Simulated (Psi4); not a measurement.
**Si2H4F2 (SMILES F[SiH2][SiH2]F) at BLYP/6-31G(d) (spherical functions)**

What is the vertical singlet–triplet gap of Si2H4F2 at BLYP/6-31G* (spherical functions)? 

The calculation is run with Psi4 1.11.

2 further runs of the same task are left out: 2 set aside as unsound or not needed.

## 1. The molecule

Si2H4F2 has 8 atoms, charge 0, and is taken as a singlet. As SMILES, `F[SiH2][SiH2]F`. Geometry: relaxed at PBE0-D4/def2-TZVP. This is one conformer, not always the lowest.

Bond lengths: F1–Si2 1.605 Å, Si2–Si3 2.350 Å, Si3–F4 1.605 Å, Si2–H5 1.485 Å, Si2–H6 1.487 Å, Si3–H7 1.487 Å, Si3–H8 1.485 Å. Some angles: F1–Si2–Si3 110.4°, Si2–Si3–F4 110.4°, F1–Si2–H5 108.0°, F1–Si2–H6 108.1°, Si3–Si2–H5 111.7°, Si3–Si2–H6 109.2°, Si2–Si3–H7 109.2°, Si2–Si3–H8 111.7°, F4–Si3–H7 108.1°, F4–Si3–H8 108.0°.

## 2. Energy and forces at BLYP/6-31G(d) (spherical functions)

input.json

```json
{
 "schema_name": "qcschema_input",
 "schema_version": 1,
 "molecule": {
  "schema_name": "qcschema_molecule",
  "schema_version": 2,
  "symbols": ["F", "Si", "Si", "F", "H", "H", "H", "H"],
  "geometry": [-3.65624211, 2.27863176, -0.51872982, -0.67614401, 2.13180004, 0.0234326, 0.67765579, -2.09684011, 0.08333692, 0.53101304, -3.29190291, -2.70004069, 0.64269585, 3.61731375, -1.95964599, -0.18859467, 3.29511544, 2.53525657, 3.35388593, -2.19964121, 0.93617032, -0.90158833, -3.66965916, 1.78919269],
  "molecular_charge": 0,
  "molecular_multiplicity": 1,
  "fix_symmetry": "c1",
  "fix_com": true,
  "fix_orientation": true
 },
 "driver": "gradient",
 "model": {
  "method": "blyp",
  "basis": "6-31G*"
 },
 "keywords": {
  "reference": "rks",
  "puream": true,
  "e_convergence": 1e-09,
  "d_convergence": 1e-08,
  "scf_type": "pk",
  "dft_radial_points": 99,
  "dft_spherical_points": 590,
  "scf_properties": ["MULLIKEN_CHARGES", "LOWDIN_CHARGES", "QUADRUPOLE"]
 }
}
```

Command:

```sh
$ psi4 --qcschema input.json -n 1 --memory 2200MB
```

stdout:

```text
[...]
  Running in c1 symmetry.
[...]
  Nuclear repulsion =  221.605032025805230
[...]
  Multiplicity = 1
[...]
  Nalpha       = 25
  Nbeta        = 25
[...]
    Number of basis functions: 72
[...]
   @RKS iter   1:  -780.96670611902948   -3.98137e-01   7.50986e-03 DIIS/ADIIS
[...]
   @RKS iter  11:  -781.08587798158180   -3.29692e-12   1.66646e-09 DIIS
[...]
    Orbital Energies [Eh]
    ---------------------
    Doubly Occupied:
       1A    -65.506514     2A    -65.506490     3A    -24.287181
       4A    -24.287162     5A     -5.087800     6A     -5.087793
       7A     -3.508621     8A     -3.508572     9A     -3.505219
      10A     -3.505141    11A     -3.505112    12A     -3.504742
      13A     -1.066652    14A     -1.066052    15A     -0.515317
      16A     -0.470939    17A     -0.394441    18A     -0.386833
      19A     -0.377355    20A     -0.374372    21A     -0.370326
      22A     -0.348212    23A     -0.298567    24A     -0.296044
      25A     -0.248983
[...]
  @RKS Final Energy:  -781.08587798158180
   => Energetics <=
    Nuclear Repulsion Energy =            221.6050320258052295
    One-Electron Energy =               -1525.3621985618133294
    Two-Electron Energy =                 587.0145902653898702
    DFT Exchange-Correlation Energy =     -64.3433017109635585
    Empirical Dispersion Energy =           0.0000000000000000
    VV10 Nonlocal Energy =                  0.0000000000000000
    Total Energy =                       -781.0858779815818025
[...]
 Multipole Moments:
 ------------------------------------------------------------------------------------
     Multipole            Electronic (a.u.)      Nuclear  (a.u.)        Total (a.u.)
 ------------------------------------------------------------------------------------
 L = 1.  Multiply by 2.5417464519 to convert [e a0] to [Debye]
 Dipole X            :         25.6246875          -25.1994979            0.4251895
 Dipole Y            :          7.7294757           -7.5868725            0.1426031
 Dipole Z            :         24.6255826          -24.1731877            0.4523949
 Magnitude           :                                                    0.6370109
 L = 2.  Multiply by 1.3450342976 to convert [e a0^2] to [Debye ang]
 Quadrupole XX       :       -177.9367666          148.1902025          -29.7465642
 Quadrupole XY       :        134.4083299         -133.1516428            1.2566871
[...]
  Mulliken Charges: (a.u.)
   Center  Symbol    Alpha    Beta     Spin     Total
       1     F     4.67610  4.67610  0.00000 -0.35220
       2    SI     6.74950  6.74950  0.00000  0.50100
       3    SI     6.74951  6.74951  0.00000  0.50098
       4     F     4.67611  4.67611  0.00000 -0.35221
       5     H     0.53356  0.53356  0.00000 -0.06711
       6     H     0.54084  0.54084  0.00000 -0.08169
       7     H     0.54084  0.54084  0.00000 -0.08168
       8     H     0.53355  0.53355  0.00000 -0.06709
   Total alpha = 25.00000, Total beta = 25.00000, Total charge = -0.00000
[...]
  -Total Gradient:
     Atom            X                  Y                   Z
    ------   -----------------  -----------------  -----------------
       1        0.022007429254    -0.001241732141     0.003908571261
       2       -0.014266523563     0.002960660379    -0.003066616683
       3       -0.000491902802    -0.007906658332    -0.012566576874
       4        0.000948726952     0.008925724591     0.020483745958
       5       -0.003662339040    -0.002561635990     0.002923927048
       6       -0.002299109834    -0.002120356511    -0.004474966196
       7       -0.004631511219    -0.000203633525    -0.002896175551
       8        0.002423121306     0.002157028749    -0.004282146743
[...]
```

The result, in JSON:

```text
{
 "driver": "gradient",
 "model": {
  "method": "blyp",
  "basis": "6-31G*"
 },
 "success": true,
 "return_result": [0.022007429254110256, -0.0012417321412528295, 0.003908571260798882, -0.014266523563000746, 0.0029606603786200003, -0.0030666166827532076, -0.0004919028022340147, -0.007906658332002998, -0.012566576874063456, 0.0009487269524502597, 0.008925724591452952, 0.02048374595753752, -0.0036623390397092226, -0.0025616359898368024, 0.002923927048033903, -0.0022991098342066973, -0.0021203565114167044, -0.004474966195516211, -0.0046315112189483365, -0.00020363352457245095, -0.002896175550749773, 0.0024231213063699852, 0.0021570287489587753, -0.004282146742710047],
 "properties": {
  "calcinfo_nbasis": 72,
  "calcinfo_nmo": 72,
  "calcinfo_nalpha": 25,
  "calcinfo_nbeta": 25,
  "calcinfo_natom": 8,
  "nuclear_repulsion_energy": 221.60503202580523,
  "return_energy": -781.0858779815818,
  "return_gradient": [0.022007429254110256, -0.0012417321412528295, 0.003908571260798882, -0.014266523563000746, 0.0029606603786200003, -0.0030666166827532076, -0.0004919028022340147, -0.007906658332002998, -0.012566576874063456, 0.0009487269524502597, 0.008925724591452952, 0.02048374595753752, -0.0036623390397092226, -0.0025616359898368024, 0.002923927048033903, -0.0022991098342066973, -0.0021203565114167044, -0.004474966195516211, -0.0046315112189483365, -0.00020363352457245095, -0.002896175550749773, 0.0024231213063699852, 0.0021570287489587753, -0.004282146742710047],
  "scf_one_electron_energy": -1525.3621985618133,
  "scf_two_electron_energy": 587.0145902653899,
  "scf_xc_energy": -64.34330171096356,
  "scf_dipole_moment": [0.425189530508419, 0.14260314457950773, 0.4523949042426558],
  "scf_total_energy": -781.0858779815818,
  "scf_total_gradient": [0.022007429254110256, -0.0012417321412528295, 0.003908571260798882, -0.014266523563000746, 0.0029606603786200003, -0.0030666166827532076, -0.0004919028022340147, -0.007906658332002998, -0.012566576874063456, 0.0009487269524502597, 0.008925724591452952, 0.02048374595753752, -0.0036623390397092226, -0.0025616359898368024, 0.002923927048033903, -0.0022991098342066973, -0.0021203565114167044, -0.004474966195516211, -0.0046315112189483365, -0.00020363352457245095, -0.002896175550749773, 0.0024231213063699852, 0.0021570287489587753, -0.004282146742710047],
  "scf_iterations": 11
 }
}
```

Wall time 24 s (1 thread of Intel Xeon Platinum 8259CL at 2.50GHz (Skylake/Cascade Lake), shared host); peak memory 0.99 GiB.

## 3. The triplet: a single-point energy at UBLYP/6-31G(d) (spherical functions)

input.inp

```
memory 2200 mb

molecule system {
  0 3
  F
  Si 1 r2
  Si 2 r3 1 a3
  F 3 r4 2 a4 1 d4
  H 2 r5 1 a5 3 d5
  H 2 r6 5 a6 1 d6
  H 3 r7 4 a7 2 d7
  H 3 r8 7 a8 4 d8

  r2 = 1.604767
  r3 = 2.349795
  a3 = 110.37254
  r4 = 1.604801
  a4 = 110.37389
  d4 = 69.08474
  r5 = 1.485348
  a5 = 108.04679
  d5 = 122.43957
  r6 = 1.48738
  a6 = 109.31878
  d6 = -117.38206
  r7 = 1.487365
  a7 = 108.06599
  d7 = -119.37581
  r8 = 1.485256
  a8 = 109.31945
  d8 = 117.36461
  units angstrom
  symmetry c1
  no_reorient
  no_com
}

set reference uks
set puream true
set e_convergence 1e-09
set d_convergence 1e-08
set scf_type pk
set dft_radial_points 99
set dft_spherical_points 590
set maxiter 100

energy('blyp/6-31G*')
```

Command:

```sh
$ psi4 -i input.inp -o input.out -n 1
```

input.out:

```text
[...]
  Running in c1 symmetry.
[...]
  Nuclear repulsion =  221.605023149629432
[...]
  Multiplicity = 3
[...]
  Nalpha       = 26
  Nbeta        = 24
[...]
    Number of basis functions: 72
[...]
   @UKS iter   1:  -780.78523461531563   -2.16665e-01   7.06995e-03 DIIS/ADIIS
[...]
   @UKS iter  14:  -780.89191730005632   -8.64020e-12   6.29200e-09 DIIS
[...]
   @S^2 Observed:                2.001238990E+00
[...]
    Orbital Energies [Eh]
    ---------------------
    Alpha Occupied:
       1A    -65.538510     2A    -65.538484     3A    -24.311500
       4A    -24.311480     5A     -5.116369     6A     -5.116357
       7A     -3.538794     8A     -3.538272     9A     -3.535081
      10A     -3.535070    11A     -3.532307    12A     -3.532297
      13A     -1.088047    14A     -1.087403    15A     -0.548952
      16A     -0.492157    17A     -0.416978    18A     -0.409506
      19A     -0.404796    20A     -0.392704    21A     -0.389743
      22A     -0.372698    23A     -0.318444    24A     -0.315868
      25A     -0.293369    26A     -0.072929
    Alpha Virtual:
[...]
  @UKS Final Energy:  -780.89191730005632
   => Energetics <=
    Nuclear Repulsion Energy =            221.6050231496294316
    One-Electron Energy =               -1524.1169006383324813
    Two-Electron Energy =                 585.8612495757847682
    DFT Exchange-Correlation Energy =     -64.2412893871380675
    Empirical Dispersion Energy =           0.0000000000000000
    VV10 Nonlocal Energy =                  0.0000000000000000
    Total Energy =                       -780.8919173000563205
[...]
 Multipole Moments:
 ------------------------------------------------------------------------------------
     Multipole            Electronic (a.u.)      Nuclear  (a.u.)        Total (a.u.)
 ------------------------------------------------------------------------------------
 L = 1.  Multiply by 2.5417464519 to convert [e a0] to [Debye]
 Dipole X            :          2.6356725           -3.0426810           -0.4070085
 Dipole Y            :         -1.3329704            1.5388745            0.2059041
 Dipole Z            :         -3.5897181            4.1438687            0.5541507
 Magnitude           :                                                    0.7177293
[...]
```

Run time: 32 s. Hardware: 1 thread of Intel Xeon Platinum 8259CL at 2.50GHz (Skylake/Cascade Lake), shared host; peak memory 0.99 GiB.

## 4. Results

At BLYP/6-31G* (spherical functions):

| quantity | value |
| --- | --- |
| singlet: total energy | -781.08588 Eh |
| singlet: dipole moment | 1.62 D |
| singlet: HOMO energy | -6.78 eV |
| singlet: LUMO energy | -1.22 eV |
| singlet: HOMO–LUMO gap | 5.55 eV |
| singlet: largest force on an atom | 1.151 eV/Å |
| triplet: total energy | -780.89192 Eh |
| triplet: dipole moment | 1.82 D |
| triplet: HOMO energy (highest over α and β) | -1.98 eV |
| triplet: ⟨S²⟩ | 2.001 |
| vertical energy of the triplet above the singlet | 5.278 eV |

**Reading.** At this shape the triplet lies 5.28 eV (122 kcal/mol) above the singlet. The largest force (singlet) is 1.15 eV/Å: the shape isn't a stationary point for this species at this level. Mulliken charges (singlet) run from -0.35 on F4 to +0.50 on Si2; they depend strongly on the basis.
